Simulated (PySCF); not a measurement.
# CH₇B₂N: NMR shifts at several levels of theory, part 2 of 2

PySCF 2.14.0. Atoms count from 0.

## (9) Nuclear shieldings: LC-wPBE/pcSseg-2

The job: settings as JSON, then the geometry in Å.

```
{"job": {"kind": "nmr", "xc": "LC-wPBE", "basis": "pcSseg-2", "pop": false}, "charge": 0, "multiplicity": 1}
B     -1.557648     0.234477    -0.317752
C     -0.578826    -0.629889     0.503104
B      0.750382    -0.436364    -0.355554
N      1.598566     0.645905    -0.133137
H     -1.781368     1.385906    -0.008799
H     -2.061161    -0.187229    -1.336533
H     -0.421680    -0.271285     1.531719
H     -0.822876    -1.702622     0.477579
H      1.038733    -1.202741    -1.247902
H      2.446531     0.794237    -0.663573
H      1.430659     1.350235     0.575016
```

Method: GIAO LC-wPBE/pcSseg-2 NMR shielding, non-relativistic, gas phase.

The program printed:

```text
coarse grid: 8664 points
cycle   1  E = -146.7118653806  dE =  3.065e-01  |g| = 3.538e-01  |ddm| = 1.974e+00
cycle   2  E = -146.7366783019  dE = -2.481e-02  |g| = 2.330e-01  |ddm| = 3.503e-01
cycle   3  E = -146.7473121683  dE = -1.063e-02  |g| = 4.922e-02  |ddm| = 1.190e-01
cycle   4  E = -146.7479640502  dE = -6.519e-04  |g| = 1.744e-02  |ddm| = 4.579e-02
cycle   5  E = -146.7480372998  dE = -7.325e-05  |g| = 3.640e-03  |ddm| = 1.373e-02
cycle   6  E = -146.7480421483  dE = -4.849e-06  |g| = 8.034e-04  |ddm| = 3.813e-03
final grid: 82224 points
cycle   7  E = -146.7543720489  dE = -9.093e-05  |g| = 5.530e-03  |ddm| = 3.298e-02
cycle   8  E = -146.7543765642  dE = -4.515e-06  |g| = 4.621e-03  |ddm| = 4.472e-03
cycle   9  E = -146.7543796382  dE = -3.074e-06  |g| = 3.879e-04  |ddm| = 2.044e-03
cycle  10  E = -146.7543796740  dE = -3.579e-08  |g| = 2.475e-04  |ddm| = 4.394e-04
cycle  11  E = -146.7543796886  dE = -1.463e-08  |g| = 3.608e-05  |ddm| = 1.497e-04
cycle  12  E = -146.7543796895  dE = -8.841e-10  |g| = 1.284e-05  |ddm| = 6.822e-05
converged SCF energy = -146.7543796895

GIAO shielding tensors (ppm)
atom      isotropic    diamagn.    paramagn.     s11        s22        s33       span
  0 B       11.025     191.309    -180.284    -73.385    -27.528    133.989    207.374
  1 C      144.592     245.833    -101.240     76.337    157.436    200.004    123.667
  2 B       55.709     192.605    -136.896     14.730     34.333    118.064    103.333
  3 N      147.443     317.444    -170.001     38.695    187.156    216.478    177.782
  4 H       23.912      30.033      -6.120     16.973     26.502     28.262     11.288
  5 H       23.885      29.366      -5.481     17.305     26.740     27.609     10.304
  6 H       28.766      31.317      -2.551     26.368     27.700     32.230      5.862
  7 H       28.335      29.502      -1.167     25.512     27.703     31.789      6.277
  8 H       26.236      30.053      -3.817     25.218     25.927     27.564      2.346
  9 H       27.174      30.330      -3.156     22.827     24.062     34.633     11.805
 10 H       27.265      32.380      -5.115     23.229     25.547     33.018      9.789
```

Run time: 34 s. Hardware: 1 thread of Arm Neoverse V1, shared host; peak memory 0.92 GiB.

Key values: δ C1 43.7, B0 87.9, B2 43.2, N3 116.6, H4 7.42, H8 5.08 ppm (means over like atoms).

## (10) Nuclear shieldings: PBE0/6-31G

The job, as its differences from that of step 9:

```diff
@@ -1,2 +1,2 @@
-{"job": {"kind": "nmr", "xc": "LC-wPBE", "basis": "pcSseg-2", "pop": false}, "charge": 0, "multiplicity": 1}
+{"job": {"kind": "nmr", "xc": "PBE0", "basis": "6-31G", "pop": true}, "charge": 0, "multiplicity": 1}
 B     -1.557648     0.234477    -0.317752
```

Method: GIAO PBE0/6-31G NMR shielding, non-relativistic, gas phase.

The program printed:

```text
coarse grid: 8664 points
cycle   1  E = -146.5528976759  dE =  1.529e-01  |g| = 4.108e-01  |ddm| = 2.728e+00
cycle   2  E = -146.5476398518  dE =  5.258e-03  |g| = 4.450e-01  |ddm| = 7.501e-01
cycle   3  E = -146.5968151049  dE = -4.918e-02  |g| = 4.479e-02  |ddm| = 3.987e-01
cycle   4  E = -146.5972381399  dE = -4.230e-04  |g| = 2.318e-02  |ddm| = 6.060e-02
cycle   5  E = -146.5973713206  dE = -1.332e-04  |g| = 4.011e-03  |ddm| = 2.184e-02
cycle   6  E = -146.5973760039  dE = -4.683e-06  |g| = 7.769e-04  |ddm| = 4.963e-03
final grid: 82224 points
cycle   7  E = -146.5677280286  dE = -9.009e-06  |g| = 6.615e-03  |ddm| = 1.580e-02
cycle   8  E = -146.5677239849  dE =  4.044e-06  |g| = 7.972e-03  |ddm| = 1.292e-02
cycle   9  E = -146.5677393241  dE = -1.534e-05  |g| = 6.462e-04  |ddm| = 6.429e-03
cycle  10  E = -146.5677394393  dE = -1.152e-07  |g| = 1.493e-04  |ddm| = 6.977e-04
cycle  11  E = -146.5677394441  dE = -4.806e-09  |g| = 3.445e-05  |ddm| = 1.331e-04
cycle  12  E = -146.5677394445  dE = -3.797e-10  |g| = 3.305e-06  |ddm| = 4.018e-05
converged SCF energy = -146.5677394445

GIAO shielding tensors (ppm)
atom      isotropic    diamagn.    paramagn.     s11        s22        s33       span
  0 B       40.575     194.465    -153.890    -31.056      7.846    144.936    175.992
  1 C      155.561     251.222     -95.662     92.202    168.525    205.955    113.753
  2 B       80.629     194.582    -113.952     46.707     63.512    131.668     84.961
  3 N      155.419     322.790    -167.371     53.498    190.775    221.983    168.485
  4 H       24.304      30.195      -5.891     17.522     26.335     29.055     11.533
  5 H       24.303      29.710      -5.407     17.931     26.325     28.653     10.722
  6 H       29.750      31.432      -1.682     27.454     28.134     33.661      6.207
  7 H       29.382      30.278      -0.896     26.785     27.969     33.392      6.607
  8 H       26.856      30.099      -3.243     26.254     26.463     27.852      1.599
  9 H       28.504      29.881      -1.377     24.422     24.944     36.146     11.724
 10 H       28.613      31.567      -2.955     24.784     26.588     34.467      9.683
```

Run time: 3.5 s. Hardware: 1 thread of Arm Neoverse V1, shared host; peak memory 0.52 GiB.

Key values: δ C1 44.0, B0 72.6, B2 32.5, N3 105.3, H4 8.31, H8 5.76 ppm (means over like atoms).

## (11) NMR shieldings: PBE0/STO-3G

The job, as its differences from that of step 10:

```diff
@@ -1,2 +1,2 @@
-{"job": {"kind": "nmr", "xc": "PBE0", "basis": "6-31G", "pop": true}, "charge": 0, "multiplicity": 1}
+{"job": {"kind": "nmr", "xc": "PBE0", "basis": "STO-3G", "pop": true}, "charge": 0, "multiplicity": 1}
 B     -1.557648     0.234477    -0.317752
```

Level: GIAO PBE0/STO-3G NMR shielding, non-relativistic, gas phase.

The program printed:

```text
coarse grid: 8664 points
cycle   1  E = -144.7726933725  dE =  1.350e-01  |g| = 3.296e-01  |ddm| = 3.819e+00
cycle   2  E = -144.7750883785  dE = -2.395e-03  |g| = 3.294e-01  |ddm| = 7.991e-01
cycle   3  E = -144.8063518070  dE = -3.126e-02  |g| = 4.998e-02  |ddm| = 4.337e-01
cycle   4  E = -144.8071238913  dE = -7.721e-04  |g| = 1.446e-02  |ddm| = 7.933e-02
cycle   5  E = -144.8071865882  dE = -6.270e-05  |g| = 1.579e-03  |ddm| = 1.906e-02
cycle   6  E = -144.8071875080  dE = -9.197e-07  |g| = 3.126e-04  |ddm| = 2.799e-03
final grid: 82224 points
cycle   7  E = -144.8005474549  dE = -7.536e-06  |g| = 3.093e-03  |ddm| = 1.232e-02
cycle   8  E = -144.8005488306  dE = -1.376e-06  |g| = 2.424e-03  |ddm| = 7.303e-03
cycle   9  E = -144.8005505971  dE = -1.766e-06  |g| = 2.894e-04  |ddm| = 3.231e-03
cycle  10  E = -144.8005506253  dE = -2.824e-08  |g| = 7.098e-05  |ddm| = 4.551e-04
cycle  11  E = -144.8005506267  dE = -1.405e-09  |g| = 1.135e-05  |ddm| = 8.734e-05
cycle  12  E = -144.8005506268  dE = -4.491e-11  |g| = 1.458e-06  |ddm| = 1.831e-05
converged SCF energy = -144.8005506268

GIAO shielding tensors (ppm)
atom      isotropic    diamagn.    paramagn.     s11        s22        s33       span
  0 B       44.814     196.978    -152.164    -32.475     10.450    156.467    188.942
  1 C      201.778     246.910     -45.132    156.233    211.130    237.970     81.736
  2 B       88.447     198.487    -110.041     53.244     72.283    139.813     86.570
  3 N      229.320     312.409     -83.089    155.732    250.364    281.863    126.131
  4 H       25.748      31.618      -5.870     19.303     27.894     30.047     10.744
  5 H       25.756      30.997      -5.240     19.687     27.952     29.630      9.943
  6 H       30.197      31.723      -1.525     27.017     28.566     35.009      7.991
  7 H       29.807      30.286      -0.479     26.412     27.692     35.317      8.905
  8 H       28.118      31.906      -3.788     27.068     27.781     29.504      2.437
  9 H       28.255      29.390      -1.135     23.512     25.136     36.118     12.606
 10 H       28.336      30.979      -2.643     23.774     26.706     34.528     10.754
```

Run time: 1.9 s. Hardware: 1 thread of Arm Neoverse V1, shared host; peak memory 0.52 GiB.

This run: δ C1 32.9, B0 83.9, B2 40.3, N3 65.4, H4 6.85, H8 4.49 ppm (means over like atoms).

## (12) Side by side: NMR shifts

Shifts (ppm) of some atoms, chosen among heavy atoms and hydrogens apart, means over like atoms, with basis size and wall time:

```tsv
run	C1	H4	H8	H6	B0	B2	N3	functions	time
PBE0/pcSseg-2	45.6	7.30	5.01	2.83	82.9	40.8	123.8	242	18 s
mPW1PW91/pcSseg-2	45.0	7.23	4.98	2.79	82.2	40.9	122.6	242	18 s
WP04/pcSseg-2	37.6	6.26	4.39	2.28	78.5	42.7	108.1	242	20 s
B97-2/pcSseg-2	42.6	7.07	4.90	2.69	78.3	39.5	118.3	242	18 s
BHandHLYP/pcSseg-2	40.9	7.01	4.86	2.47	82.6	43.7	114.5	242	20 s
CAM-B3LYP/pcSseg-2	44.7	7.28	4.98	2.69	86.6	43.2	121.6	242	26 s
wB97X-D/pcSseg-2	42.3	7.12	4.96	2.63	79.5	40.8	117.7	242	25 s
LC-wPBE/pcSseg-2	43.7	7.42	5.08	2.77	87.9	43.2	116.6	242	34 s
PBE0/6-31G	44.0	8.31	5.76	3.05	72.6	32.5	105.3	50	3.5 s
PBE0/STO-3G	32.9	6.85	4.49	2.60	83.9	40.3	65.4	27	1.9 s
```

## (13) What came out

What follows sums up all 2 parts.

| quantity | value |
| --- | --- |
| ¹³C shifts against TMS (PBE0/pcSseg-2) | 45.6 ppm |
| ¹H shifts against TMS (PBE0/pcSseg-2, means over atoms taken as alike) | 7.30, 5.01, 4.20, 2.83 ppm |
| ¹¹B shifts against BF3·OEt2 (PBE0/pcSseg-2) | 82.9, 40.8 ppm |
| ¹⁵N shifts against NH3 (PBE0/pcSseg-2) | 123.8 ppm |
| range of the shift of N3 (minimal bases aside) | 105.3 to 123.8 ppm |
| property runs in this session | 10, of which 0 failed and 1 gave unsound results |

**Reading.** Single values in the summary come from the first sound run of each kind (PBE0/pcSseg-2), which need not be the best level. At PBE0/pcSseg-2: The largest span, 193 ppm, is at B0, where the paramagnetic term is -176 ppm. Leaving out the minimal-basis runs, which are unusable for shieldings: Across the 9 runs the shift of N3 moves most, between 105.3 (PBE0/6-31G) and 123.8 ppm (PBE0/pcSseg-2).
